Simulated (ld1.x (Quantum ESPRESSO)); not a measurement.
# Nitrogen: generating and testing an ultrasoft potential

Task: generate the file, and judge it by its errors in other configurations, its logarithmic derivatives, its ghosts and its cutoff.

Method: ld1.x (Quantum ESPRESSO) 7.5, PBE, scalar-relativistic.

## Step 1: Starting point

Typed settings, in words:

```json
{"element": "nitrogen (N, Z = 7)", "type": "ultrasoft", "frozen core": "[He]", "valence charge": "5", "reference configuration": "2s2 2p3", "partial waves": "2s (bound): rcut 0.95, rcutus 1.20 bohr; 2s channel at -0.7 Ry: rcut 0.95, rcutus 1.20 bohr; 2p (bound): rcut 1.70, rcutus 2.05 bohr; 2p channel at 0.05 Ry: rcut 1.70, rcutus 2.05 bohr; 3d channel at 0.15 Ry: rcut 1.45, rcutus 1.75 bohr; 3d channel at 1.45 Ry: rcut 1.45, rcutus 1.75 bohr", "local potential": "all-electron potential smoothed inside 0.95 bohr (lloc = -1)", "core correction": "not asked for", "augmentation charge": "PSQ, radius 1.00 bohr"}
```

The nodes and maxima of the atom's own shells, from an earlier all-electron run, set the scale for the radii.

All-electron outer shells of the reference configuration (PBE, scalar-relativistic, ld1.x):

| shell | level (eV) | outermost node (bohr) | outermost maximum (bohr) |
| --- | --- | --- | --- |
| 1s | -384.72 | – | 0.15 |
| 2s | -18.58 | 0.32 | 1.02 |
| 2p | -7.09 | – | 0.98 |

## Step 2: Generating the potential

Contents of N.in:

```
 &input
   title='N', zed=7., rel=1, dft='PBE', iswitch=3,
   config='[He] 2s2 2p3 3d-2',
   nld=3, rlderiv=2.25, eminld=-3.0, emaxld=5.0, deld=0.02
 /
 &inputp
   pseudotype=3, tm=.true., lloc=-1, rcloc=0.95,
   nlcc=.false.,
   which_augfun='PSQ', rmatch_augfun=1.00,
   file_pseudopw='N.UPF', file_wfcaegen='ae.wfc', file_wfcncgen='nc.wfc', file_beta='beta', file_chi='chi', file_wfcusgen='us.wfc'
 /
6
2S  1  0   2.00   0.00  0.95  1.20  0.0
2S  1  0   0.00  -0.70  0.95  1.20  0.0
2P  2  1   3.00   0.00  1.70  2.05  0.0
2P  2  1   0.00   0.05  1.70  2.05  0.0
3D  3  2  -2.00   0.15  1.45  1.75  0.0
3D  3  2  -2.00   1.45  1.45  1.75  0.0
 &test
   configts(1)='2s2 2p3'
 /
```

Command:

```sh
$ ld1.x < N.in > N.out
```

What the program wrote to N.out (without the banner and most projector matrices):

```text
     Program LD1 v.7.5
     --------------------------- All-electron run ----------------------------

     N
     scalar relativistic calculation

     atomic number is  7.00
     dft =PBE   lsd =0 sic =0 latt =0  beta=0.20 tr2=1.0E-14
     Exchange-correlation= PBE
                           (   1   4   3   4   0   0   0)
     mesh =1085 r(mesh) =  99.89202 a.u. xmin = -7.00 dx = 0.01250
     1 Ry =  13.60569312 eV, c = 137.03599908

     n l     nl                  e(Ry)          e(Ha)          e(eV)
     1 0     1S 1( 2.00)       -28.2764       -14.1382      -384.7204
     2 0     2S 1( 2.00)        -1.3658        -0.6829       -18.5828
     2 1     2P 1( 3.00)        -0.5211        -0.2606        -7.0900

     final scf error:  5.8E-15 reached in  23 iterations

     Etot =    -108.906480 Ry,     -54.453240 Ha,   -1481.748142 eV

     Ekin =     108.686336 Ry,      54.343168 Ha,    1478.752934 eV
     Encl =    -256.222520 Ry,    -128.111260 Ha,   -3486.084983 eV
     Eh   =      51.762930 Ry,      25.881465 Ha,     704.270546 eV
     Exc  =     -13.133226 Ry,      -6.566613 Ha,    -178.686639 eV

     normalization and overlap integrals

     s(1S/1S) =  1.000000  <r> =   0.2297  <r2> =    0.0714  r(max) =   0.1483
     s(2S/2S) =  1.000000  <r> =   1.3197  <r2> =    2.1153  r(max) =   1.0167
     s(2P/2P) =  1.000000  <r> =   1.4841  <r2> =    2.9193  r(max) =   0.9793

     ------------------------ End of All-electron run ------------------------

     --------------------- Generating US pseudopotential ---------------------

      Generating local potential from pseudized AE potential:
      Matching radius rcloc =   0.9500

      Local pseudo, rcloc= 0.955 Estimated cut-off energy=    26.34 Ry
      Wfc-us  2S rcutus= 1.196  Estimated cut-off energy=    32.19 Ry
      Wfc-us  2S rcutus= 1.196  Estimated cut-off energy=    33.69 Ry
      Wfc-us  2P rcutus= 2.073  Estimated cut-off energy=    18.57 Ry
      Wfc-us  2P rcutus= 2.073  Estimated cut-off energy=    26.03 Ry
      Wfc-us  3D rcutus= 1.740  Estimated cut-off energy=    33.63 Ry
      Wfc-us  3D rcutus= 1.740  Estimated cut-off energy=    34.92 Ry

     Q pseudized with Bessel functions
     Expected ecutrho=     521.2108 due to l1=  2   l2=  2

     ------------------- End of pseudopotential generation -------------------

     [... the all-electron block is printed once more ...]


     Computing logarithmic derivative in   2.24872
     Computing logarithmic derivative in   2.24872
     Computing the partial wave expansion
     R is outside the sphere for l=    0 j= 0.00
     R is outside the sphere for l=    0 j= 0.00
     R is outside the sphere for l=    1 j= 0.00
     R is outside the sphere for l=    1 j= 0.00
     R is outside the sphere for l=    2 j= 0.00
     R is outside the sphere for l=    2 j= 0.00

     ---------------------- Testing the pseudopotential ----------------------

     N
     scalar relativistic calculation

     atomic number is  7.00   valence charge is  5.00
     dft =PBE   lsd =0 sic =0 latt =0  beta=0.20 tr2=1.0E-14
     mesh =1085 r(mesh) =  99.89202 xmin = -7.00 dx = 0.01250

     n l     nl             e AE (Ry)        e PS (Ry)    De AE-PS (Ry)
     1 0     2S   1( 2.00)       -1.36581       -1.36582        0.00001
     2 1     2P   1( 3.00)       -0.52111       -0.52111        0.00000

     eps = 5.2E-18  iter =  4

     Etot =    -108.906480 Ry,     -54.453240 Ha,   -1481.748142 eV
     Etotps =   -19.311521 Ry,      -9.655760 Ha,    -262.746622 eV

     Ekin =       6.973978 Ry,       3.486989 Ha,      94.885802 eV
     Encl =     -44.665575 Ry,     -22.332787 Ha,    -607.706105 eV
     Ehrt =      16.321216 Ry,       8.160608 Ha,     222.061453 eV
     Ecxc =      -4.440790 Ry,      -2.220395 Ha,     -60.420032 eV
     Epseu=       6.499651 Ry,       3.249826 Ha,      88.432261 eV

     ---------------------- End of pseudopotential test ----------------------
```

Wall time 0.87 s (1 thread of Neoverse-V2, shared host). (Generation and the later configuration tests together.)

Partial waves on a coarse radial grid (AE all-electron, PS pseudo):

| r (bohr) | 2s AE | 2s PS | 2p AE | 2p PS |
| --- | --- | --- | --- | --- |
| 0.103 | -0.3842 | 0.1691 | 0.0764 | 0.0108 |
| 0.205 | -0.2823 | 0.3294 | 0.2210 | 0.0419 |
| 0.308 | -0.0282 | 0.4772 | 0.3715 | 0.0918 |
| 0.410 | 0.2376 | 0.6046 | 0.5008 | 0.1561 |
| 0.513 | 0.4679 | 0.7106 | 0.6043 | 0.2316 |
| 0.615 | 0.6439 | 0.7916 | 0.6809 | 0.3118 |
| 0.718 | 0.7688 | 0.8493 | 0.7340 | 0.3932 |
| 0.820 | 0.8461 | 0.8844 | 0.7653 | 0.4692 |
| 0.923 | 0.8856 | 0.9000 | 0.7793 | 0.5371 |
| 1.025 | 0.8951 | 0.8986 | 0.7795 | 0.5923 |
| 1.128 | 0.8825 | 0.8827 | 0.7690 | 0.6337 |
| 1.230 | 0.8543 | 0.8543 | 0.7508 | 0.6594 |
| 1.332 | 0.8155 | 0.8155 | 0.7271 | 0.6705 |
| 1.435 | 0.7696 | 0.7696 | 0.6994 | 0.6680 |
| 1.538 | 0.7198 | 0.7198 | 0.6691 | 0.6542 |
| 1.640 | 0.6690 | 0.6690 | 0.6377 | 0.6321 |
| 1.743 | 0.6177 | 0.6177 | 0.6054 | 0.6041 |
| 1.845 | 0.5681 | 0.5681 | 0.5735 | 0.5734 |
| 1.948 | 0.5200 | 0.5200 | 0.5416 | 0.5416 |
| 2.050 | 0.4747 | 0.4747 | 0.5107 | 0.5107 |
| 2.153 | 0.4318 | 0.4318 | 0.4806 | 0.4806 |
| 2.255 | 0.3922 | 0.3922 | 0.4519 | 0.4519 |
| 2.358 | 0.3551 | 0.3551 | 0.4242 | 0.4242 |
| 2.460 | 0.3213 | 0.3213 | 0.3980 | 0.3980 |
| 2.562 | 0.2903 | 0.2903 | 0.3731 | 0.3731 |
| 2.665 | 0.2616 | 0.2616 | 0.3494 | 0.3494 |

## Step 3: Testing the new file in other configurations

Contents of N.test.in:

```
 &input
   title='N', zed=7., rel=1, dft='PBE', iswitch=2,
   config='[He] 2s2 2p3 3d-2'
 /
 &test
   file_pseudo='N.UPF', nconf=8,
   configts(1)='2s2 2p3',
   configts(2)='2s2 2p2',
   configts(3)='2s2 2p1',
   configts(4)='2s2 2p0',
   configts(5)='2s2 2p2.5',
   configts(6)='2s2 2p3.3',
   configts(7)='2s1 2p3',
   configts(8)='2s1 2p4'
 /
```

Command:

```sh
$ ld1.x < N.test.in > N.test.out
```

N.test.out, the pseudopotential blocks:

```text
     ---------------------- Testing the pseudopotential ----------------------

     N
     scalar relativistic calculation

     atomic number is  7.00   valence charge is  5.00
     dft =PBE   lsd =0 sic =0 latt =0  beta=0.20 tr2=1.0E-14
     mesh =1085 r(mesh) =  99.89202 xmin = -7.00 dx = 0.01250

     n l     nl             e AE (Ry)        e PS (Ry)    De AE-PS (Ry)
     1 0     2S   1( 2.00)       -1.36581       -1.36582        0.00001
     2 1     2P   1( 3.00)       -0.52111       -0.52111        0.00000

     eps = 5.2E-18  iter =  4

     Etot =    -108.906480 Ry,     -54.453240 Ha,   -1481.748142 eV
     Etotps =   -19.311521 Ry,      -9.655760 Ha,    -262.746622 eV

     Ekin =       6.973978 Ry,       3.486989 Ha,      94.885802 eV
     Encl =     -44.665575 Ry,     -22.332787 Ha,    -607.706105 eV
     Ehrt =      16.321216 Ry,       8.160608 Ha,     222.061453 eV
     Ecxc =      -4.440790 Ry,      -2.220395 Ha,     -60.420032 eV
     Epseu=       6.499651 Ry,       3.249826 Ha,      88.432261 eV

     ---------------------- End of pseudopotential test ----------------------

     ---------------------- Testing the pseudopotential ----------------------

     N
     scalar relativistic calculation

     atomic number is  7.00   valence charge is  5.00
     dft =PBE   lsd =0 sic =0 latt =0  beta=0.20 tr2=1.0E-14
     mesh =1085 r(mesh) =  99.89202 xmin = -7.00 dx = 0.01250

     n l     nl             e AE (Ry)        e PS (Ry)    De AE-PS (Ry)
     1 0     2S   1( 2.00)       -2.38592       -2.38657        0.00065
     2 1     2P   1( 2.00)       -1.52057       -1.52037       -0.00020

     eps = 5.1E-15  iter =  7

     Etot =    -107.907526 Ry,     -53.953763 Ha,   -1468.156687 eV
     Etotps =   -18.312558 Ry,      -9.156279 Ha,    -249.155049 eV
     dEtot_ae =       0.998954 Ry
     dEtot_ps =       0.998962 Ry,   Delta E=      -0.000009 Ry

     Ekin =       6.401910 Ry,       3.200955 Ha,      87.102421 eV
     Encl =     -38.392160 Ry,     -19.196080 Ha,    -522.351943 eV
     Ehrt =      11.570983 Ry,       5.785492 Ha,     157.431245 eV
     Ecxc =      -3.670373 Ry,      -1.835186 Ha,     -49.937963 eV
     Epseu=       5.777081 Ry,       2.888540 Ha,      78.601191 eV

     ---------------------- End of pseudopotential test ----------------------

     ---------------------- Testing the pseudopotential ----------------------

     N
     scalar relativistic calculation

     atomic number is  7.00   valence charge is  5.00
     dft =PBE   lsd =0 sic =0 latt =0  beta=0.20 tr2=1.0E-14
     mesh =1085 r(mesh) =  99.89202 xmin = -7.00 dx = 0.01250

     n l     nl             e AE (Ry)        e PS (Ry)    De AE-PS (Ry)
     1 0     2S   1( 2.00)       -3.61318       -3.61322        0.00004
     2 1     2P   1( 1.00)       -2.75706       -2.75232       -0.00473

     eps = 5.0E-15  iter =  9

     Etot =    -105.786813 Ry,     -52.893407 Ha,   -1439.302915 eV
     Etotps =   -16.193434 Ry,      -8.096717 Ha,    -220.322900 eV
     dEtot_ae =       3.119667 Ry
     dEtot_ps =       3.118086 Ry,   Delta E=       0.001581 Ry

     Ekin =       5.492662 Ry,       2.746331 Ha,      74.731476 eV
     Encl =     -30.263641 Ry,     -15.131820 Ha,    -411.757807 eV
     Ehrt =       7.004135 Ry,       3.502067 Ha,      95.296111 eV
     Ecxc =      -2.725040 Ry,      -1.362520 Ha,     -37.076053 eV
     Epseu=       4.298449 Ry,       2.149224 Ha,      58.483373 eV

     ---------------------- End of pseudopotential test ----------------------

     ---------------------- Testing the pseudopotential ----------------------

     N
     scalar relativistic calculation

     atomic number is  7.00   valence charge is  5.00
     dft =PBE   lsd =0 sic =0 latt =0  beta=0.20 tr2=1.0E-14
     mesh =1085 r(mesh) =  99.89202 xmin = -7.00 dx = 0.01250

     n l     nl             e AE (Ry)        e PS (Ry)    De AE-PS (Ry)
     1 0     2S   1( 2.00)       -5.00709       -4.99453       -0.01255  !
     2 1     2P   1( 0.00)       -4.19522       -4.15814       -0.03708  !

     eps = 8.6E-15  iter = 80

     Etot =    -102.326325 Ry,     -51.163163 Ha,   -1392.220578 eV
     Etotps =   -12.749126 Ry,      -6.374563 Ha,    -173.460701 eV
     dEtot_ae =       6.580155 Ry
     dEtot_ps =       6.562394 Ry,   Delta E=       0.017760 Ry

     Ekin =       4.235867 Ry,       2.117934 Ha,      57.631908 eV
     Encl =     -20.560291 Ry,     -10.280146 Ha,    -279.737011 eV
     Ehrt =       3.245014 Ry,       1.622507 Ha,      44.150664 eV
     Ecxc =      -1.699396 Ry,      -0.849698 Ha,     -23.121466 eV
     Epseu=       2.029680 Ry,       1.014840 Ha,      27.615203 eV

     ---------------------- End of pseudopotential test ----------------------

     ---------------------- Testing the pseudopotential ----------------------

     N
     scalar relativistic calculation

     atomic number is  7.00   valence charge is  5.00
     dft =PBE   lsd =0 sic =0 latt =0  beta=0.20 tr2=1.0E-14
     mesh =1085 r(mesh) =  99.89202 xmin = -7.00 dx = 0.01250

     n l     nl             e AE (Ry)        e PS (Ry)    De AE-PS (Ry)
     1 0     2S   1( 2.00)       -1.84634       -1.84662        0.00027
     2 1     2P   1( 2.50)       -0.98810       -0.98810       -0.00000

     eps = 5.4E-15  iter =  8

     Etot =    -108.532115 Ry,     -54.266058 Ha,   -1476.654655 eV
     Etotps =   -18.937138 Ry,      -9.468569 Ha,    -257.652888 eV
     dEtot_ae =       0.374364 Ry
     dEtot_ps =       0.374383 Ry,   Delta E=      -0.000018 Ry

     Ekin =       6.732085 Ry,       3.366043 Ha,      91.594686 eV
     Encl =     -41.781362 Ry,     -20.890681 Ha,    -568.464388 eV
     Ehrt =      13.970330 Ry,       6.985165 Ha,     190.076026 eV
     Ecxc =      -4.083310 Ry,      -2.041655 Ha,     -55.556267 eV
     Epseu=       6.225119 Ry,       3.112559 Ha,      84.697055 eV

     ---------------------- End of pseudopotential test ----------------------

     ---------------------- Testing the pseudopotential ----------------------

     N
     scalar relativistic calculation

     atomic number is  7.00   valence charge is  5.00
     dft =PBE   lsd =0 sic =0 latt =0  beta=0.20 tr2=1.0E-14
     mesh =1085 r(mesh) =  99.89202 xmin = -7.00 dx = 0.01250

     n l     nl             e AE (Ry)        e PS (Ry)    De AE-PS (Ry)
     1 0     2S   1( 2.00)       -1.11160       -1.11153       -0.00007
     2 1     2P   1( 3.30)       -0.27726       -0.27726        0.00000

     eps = 5.3E-15  iter =  7

     Etot =    -109.025475 Ry,     -54.512738 Ha,   -1483.367158 eV
     Etotps =   -19.430523 Ry,      -9.715261 Ha,    -264.365729 eV
     dEtot_ae =      -0.118996 Ry
     dEtot_ps =      -0.119002 Ry,   Delta E=       0.000007 Ry

     Ekin =       7.073261 Ry,       3.536631 Ha,      96.236621 eV
     Encl =     -46.124679 Ry,     -23.062339 Ha,    -627.558223 eV
     Ehrt =      17.651902 Ry,       8.825951 Ha,     240.166366 eV
     Ecxc =      -4.621844 Ry,      -2.310922 Ha,     -62.883394 eV
     Epseu=       6.590837 Ry,       3.295418 Ha,      89.672900 eV

     ---------------------- End of pseudopotential test ----------------------

     ---------------------- Testing the pseudopotential ----------------------

     N
     scalar relativistic calculation

     atomic number is  7.00   valence charge is  5.00
     dft =PBE   lsd =0 sic =0 latt =0  beta=0.20 tr2=1.0E-14
     mesh =1085 r(mesh) =  99.89202 xmin = -7.00 dx = 0.01250

     n l     nl             e AE (Ry)        e PS (Ry)    De AE-PS (Ry)
     1 0     2S   1( 1.00)       -2.39419       -2.39529        0.00110
     2 1     2P   1( 3.00)       -1.52782       -1.52891        0.00109

     eps = 4.7E-15  iter =  9

     Etot =    -107.041641 Ry,     -53.520820 Ha,   -1456.375713 eV
     Etotps =   -17.446268 Ry,      -8.723134 Ha,    -237.368567 eV
     dEtot_ae =       1.864839 Ry
     dEtot_ps =       1.865253 Ry,   Delta E=      -0.000414 Ry

     Ekin =       6.368079 Ry,       3.184040 Ha,      86.642134 eV
     Encl =     -38.679226 Ry,     -19.339613 Ha,    -526.257681 eV
     Ehrt =      11.530794 Ry,       5.765397 Ha,     156.884439 eV
     Ecxc =      -3.648874 Ry,      -1.824437 Ha,     -49.645457 eV
     Epseu=       6.982959 Ry,       3.491480 Ha,      95.007999 eV

     ---------------------- End of pseudopotential test ----------------------

     ---------------------- Testing the pseudopotential ----------------------

     N
     scalar relativistic calculation

     atomic number is  7.00   valence charge is  5.00
     dft =PBE   lsd =0 sic =0 latt =0  beta=0.20 tr2=1.0E-14
     mesh =1085 r(mesh) =  99.89202 xmin = -7.00 dx = 0.01250

     n l     nl             e AE (Ry)        e PS (Ry)    De AE-PS (Ry)
     1 0     2S   1( 1.00)       -1.39869       -1.39848       -0.00020
     2 1     2P   1( 4.00)       -0.55190       -0.55217        0.00026

     eps = 1.9E-15  iter =  7

     Etot =    -108.060693 Ry,     -54.030347 Ha,   -1470.240630 eV
     Etotps =   -18.465968 Ry,      -9.232984 Ha,    -251.242291 eV
     dEtot_ae =       0.845786 Ry
     dEtot_ps =       0.845553 Ry,   Delta E=       0.000234 Ry

     Ekin =       6.980976 Ry,       3.490488 Ha,      94.981023 eV
     Encl =     -44.695326 Ry,     -22.347663 Ha,    -608.110892 eV
     Ehrt =      16.149597 Ry,       8.074798 Ha,     219.726455 eV
     Ecxc =      -4.391025 Ry,      -2.195512 Ha,     -59.742932 eV
     Epseu=       7.489810 Ry,       3.744905 Ha,     101.904055 eV

     ---------------------- End of pseudopotential test ----------------------
```

Excitation and ionisation energies from 2s2 2p3, with the error of the potential.

```tsv
valence configuration	charge	ΔE all-electron (eV)	error AE − PS (meV)
2s2 2p2	+1	13.591	-0.1
2s2 2p1	+2	42.445	+22
2s2 2p0	+3	89.528	+242
2s2 2p2.5	+0.5	5.093	-0.2
2s2 2p3.3	-0.3	-1.619	+0.1
2s1 2p3	+1	25.372	-5.6
2s1 2p4	0	11.508	+3.2
```

## Step 4: Does it scatter like the atom?

Taken from the files of the generation run. The phase is arctan(r·u′/u) with u = r·R, unwrapped, with energies in Ry. A pole is an energy at which the radial function vanishes at the test radius. The pseudo phase is shifted by a multiple of π to meet the all-electron one at the reference energy. Levels narrower than the energy grid can be missing from the poles. Left out: d, where the overlap operator is not positive , so their phases aren't trusted. The last column is the largest difference on the grid between −1 and +1 Ry.

```tsv
channel	radius (bohr)	reference (Ry)	poles AE	poles PS	window around the reference with phases within 0.05 rad (Ry)	largest difference near zero (rad)
s	2.25	-1.37	-0.95	-0.95	the whole range	0.000
p	2.25	-0.52	-0.04	-0.04	the whole range	0.000
```

Phases (rad) along the scan:

| E (Ry) | s AE | s PS | p AE | p PS |
| --- | --- | --- | --- | --- |
| -3.00 | 1.246 | 1.246 | 1.297 | 1.297 |
| -2.52 | 1.171 | 1.171 | 1.264 | 1.264 |
| -2.04 | 0.975 | 0.975 | 1.215 | 1.215 |
| -1.56 | -0.361 | -0.361 | 1.123 | 1.124 |
| -1.08 | -1.496 | -1.496 | 0.867 | 0.867 |
| -0.60 | -1.686 | -1.686 | -0.641 | -0.642 |
| -0.12 | -1.782 | -1.782 | -1.523 | -1.523 |
| 0.36 | -1.865 | -1.865 | -1.717 | -1.717 |
| 0.84 | -1.967 | -1.967 | -1.837 | -1.837 |
| 1.32 | -2.123 | -2.124 | -1.967 | -1.967 |
| 1.80 | -2.424 | -2.425 | -2.175 | -2.175 |
| 2.28 | -3.060 | -3.064 | -2.625 | -2.627 |
| 2.76 | -3.819 | -3.822 | -3.494 | -3.499 |
| 3.24 | -4.216 | -4.218 | -4.109 | -4.114 |
| 3.72 | -4.405 | -4.406 | -4.371 | -4.375 |
| 4.20 | -4.510 | -4.511 | -4.501 | -4.506 |
| 4.68 | -4.578 | -4.579 | -4.580 | -4.586 |

## Step 5: Cutoff and ghost test in a Bessel basis

This step uses the generator's waves and projectors in a separate script. Basis: spherical Bessel functions vanishing at 20 bohr, q² up to the cutoff; potential fixed at the reference.

No cutoffs are read. The overlap operator is not positive in d (lowest eigenvalue -4.497), so the test is not defined there. The ghost test is not conclusive.

## Step 6: Summary of results

| quantity | value |
| --- | --- |
| cutoffs | not determined |
| bound ghosts | not determined |
| largest test error (AE − PS) | +242 meV, for 2s2 2p0 |
| largest phase difference near zero energy, channels read | 0.000 rad |
| lowest eigenvalue of the overlap (Bessel basis) | -4.497 (d) |
| density cutoff estimated by the generator | 521 Ry |

The overlap operator is not positive definite in d, so a plane-wave run would break down once the basis is large enough. The worst unpolarised test, 2s2 2p0, is off by 242 meV on 89.5 eV; by total energies transferability rates as fair for so large an energy. That test lies far up in energy; among those under 40 eV, nearer to bonding, the largest error is 5.6 meV. No cutoffs are read. Ghosts could not be judged. Near zero energy the phases of the channels with partial waves that could be evaluated agree within 0.001 rad. All of this concerns the isolated atom, not yet a solid.
